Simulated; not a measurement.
# Ta5TiN6: the cost of one run

Computed with an electronic-structure code (DFT PBE, scalar-relativistic, plane waves, PAW, unless a step's input says otherwise).

1 further run of the same task is left out (it didn't finish).

## 1. Starting point

It takes space group P6/mmm (No. 191, hexagonal). Conventional cell: a = 5.479 Å, b = 5.479 Å, c = 6.146 Å, α = 90.00°, β = 90.00°, γ = 120.00°. Ti (site symmetry 6/mmm) has 6 N at 2.74 Å and 2 Ta at 3.07 Å as nearest neighbours. Around Ta (site symmetry 6/mmm) lie 6 N at 2.74 Å and 2 Ti at 3.07 Å. Ta (site symmetry 3m) is surrounded by 6 N at 2.21 Å. N (site symmetry mmm) has 4 Ta at 2.21 Å and 2 Ti at 2.74 Å as nearest neighbours. Around N (site symmetry mmm) lie 6 Ta at 2.21 to 2.74 Å.

Coordinates:

```cif
data_structure
_symmetry_space_group_name_H-M 'P 1'
_symmetry_Int_Tables_number 1
_cell_length_a 5.4789
_cell_length_b 5.4789
_cell_length_c 6.1456
_cell_angle_alpha 90.000
_cell_angle_beta 90.000
_cell_angle_gamma 120.000
_cell_volume 159.76
loop_
_atom_site_label
_atom_site_type_symbol
_atom_site_fract_x
_atom_site_fract_y
_atom_site_fract_z
_atom_site_occupancy
Ti1 Ti 0.00000 0.00000 0.00000 1
Ta1 Ta 0.00000 0.00000 0.50000 1
Ta2 Ta 0.33333 0.66667 0.25000 1
Ta3 Ta 0.33333 0.66667 0.75000 1
Ta4 Ta 0.66667 0.33333 0.25000 1
Ta5 Ta 0.66667 0.33333 0.75000 1
N1 N 0.50000 0.00000 0.00000 1
N2 N 0.50000 0.00000 0.50000 1
N3 N 0.50000 0.50000 0.00000 1
N4 N 0.50000 0.50000 0.50000 1
N5 N 0.00000 0.50000 0.00000 1
N6 N 0.00000 0.50000 0.50000 1
```

The start is an ordering of an alloy on its end members' structure types: elements ordered on the sites of the TaN type, Ti/Ta on Ta (P6/mmm, No. 191).

## 2. The guess as it stands, on a coarse mesh

input.yaml reads:

```yaml
crystal:
  lattice:
    - [5.47887104, 0.0, 0.0]
    - [-2.73943552, 4.74484151, 0.0]
    - [0.0, 0.0, 6.14563498]
  atoms:
    - { symbol: Ti, position: [0.0, 0.0, 0.0], spin: 1.0 }
    - { symbol: Ta, position: [0.0, 0.0, 0.5] }
    - { symbol: Ta, position: [0.33333333, 0.66666667, 0.25] }
    - { symbol: Ta, position: [0.33333333, 0.66666667, 0.75] }
    - { symbol: Ta, position: [0.66666667, 0.33333333, 0.25] }
    - { symbol: Ta, position: [0.66666667, 0.33333333, 0.75] }
    - { symbol: "N", position: [0.5, 0.0, 0.0] }
    - { symbol: "N", position: [0.5, 0.0, 0.5] }
    - { symbol: "N", position: [0.5, 0.5, 0.0] }
    - { symbol: "N", position: [0.5, 0.5, 0.5] }
    - { symbol: "N", position: [0.0, 0.5, 0.0] }
    - { symbol: "N", position: [0.0, 0.5, 0.5] }
basis:
  ecutwfc: 420
kpoints:
  mp_grid: { grid: [6, 6, 4] }
hamiltonian:
  xc: pbe
scf:
  occupations: { method: gaussian, width: 0.1 }
  lower_state_search: "off"
output:
  forces: true
  stress: true
  eigenvalues: true
  populations: true
magnetization:
  spin_polarized: true
```

The run is started by

```bash
dft run input.yaml --threads 1 --pin off --max-ram 2560MiB --backend cpu --events-out ev --progress --plain --runs-dir out
```

What time and memory should one allow on 1 thread of Arm Neoverse V2, shared host?

About 59 s, with a peak of 0.65 GiB.
